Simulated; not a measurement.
# HgRh5Se: the cost of one run

Program: an electronic-structure code. Level of theory: DFT PBE, scalar-relativistic, plane waves, PAW. These are calculated values, not measurements.

2 further runs of the same task are left out: 1 that didn't finish, 1 set aside as unsound or not needed.

## Step 1: Starting point

Symmetry: P4/mmm, No. 123, tetragonal system. Conventional cell: a = 4.046 Å, b = 4.046 Å, c = 7.126 Å, α = 90.00°, β = 90.00°, γ = 90.00°. Hg (site symmetry 4/mmm) has 12 Pd at 2.86 to 2.87 Å as nearest neighbours. Pd (site symmetry 4/mmm) is surrounded by 4 Hg at 2.86 Å and 8 Pd at 2.87 Å. Pd (site symmetry 2mm) has 2 Se at 2.53 Å and 6 Pd at 2.86 to 2.87 Å and 2 Hg at 2.87 Å as nearest neighbours. Around Se (site symmetry 4/mmm) lie 8 Pd at 2.53 Å.

Coordinates:

```
CELL_PARAMETERS angstrom
4.04641 0.00000 0.00000
0.00000 4.04641 0.00000
0.00000 0.00000 7.12558
ATOMIC_POSITIONS crystal
Hg 0.50000 0.50000 0.00000
Pd 0.00000 0.00000 0.00000
Pd 0.50000 0.00000 0.71339
Pd 0.00000 0.50000 0.71339
Pd 0.50000 0.00000 0.28661
Pd 0.00000 0.50000 0.28661
Se 0.00000 0.00000 0.50000
```

The structure comes from the Materials Project (structure only).

## Step 2: Substitution of an element, cell strained: Pd → Rh, first probe

Against the listed cell: Rh takes all sites of Pd, and lengths are scaled by 1.010 as a first guess of the size; strain xx, yy, zz, yz, xz, xy = -3.1, -3.1, -3.1, +0.0, +0.0, +0.0 %.

input.yaml reads:

```yaml
crystal:
  lattice:
    - [3.9598683777, 0.0, 0.0]
    - [0.0, 3.9598683777, 0.0]
    - [0.0, 0.0, 6.9731810972]
  atoms:
    - { symbol: Hg, position: [0.5, 0.5, 0.0] }
    - { symbol: Rh, position: [0.0, 0.0, 0.0], spin: 1.0 }
    - { symbol: Rh, position: [0.5, 0.0, 0.71339049], spin: 1.0 }
    - { symbol: Rh, position: [0.0, 0.5, 0.71339049], spin: 1.0 }
    - { symbol: Rh, position: [0.5, 0.0, 0.28660951], spin: 1.0 }
    - { symbol: Rh, position: [0.0, 0.5, 0.28660951], spin: 1.0 }
    - { symbol: Se, position: [0.0, 0.0, 0.5] }
basis:
  ecutwfc: 420
kpoints:
  mp_grid: { grid: [4, 4, 4] }
hamiltonian:
  xc: pbe
scf:
  occupations: { method: gaussian, width: 0.1 }
  lower_state_search: "off"
output:
  forces: true
  stress: true
  eigenvalues: true
  populations: true
magnetization:
  spin_polarized: true
```

Run with:

```console
dft run input.yaml --threads 1 --pin off --max-ram 2560MiB --backend cpu --events-out ev --progress --plain --runs-dir out
```

Q: Estimate wall time and peak memory on 1 thread of AMD EPYC 7R43 (Zen 3), shared host.

About 38 s, with a peak of 0.6 GiB.
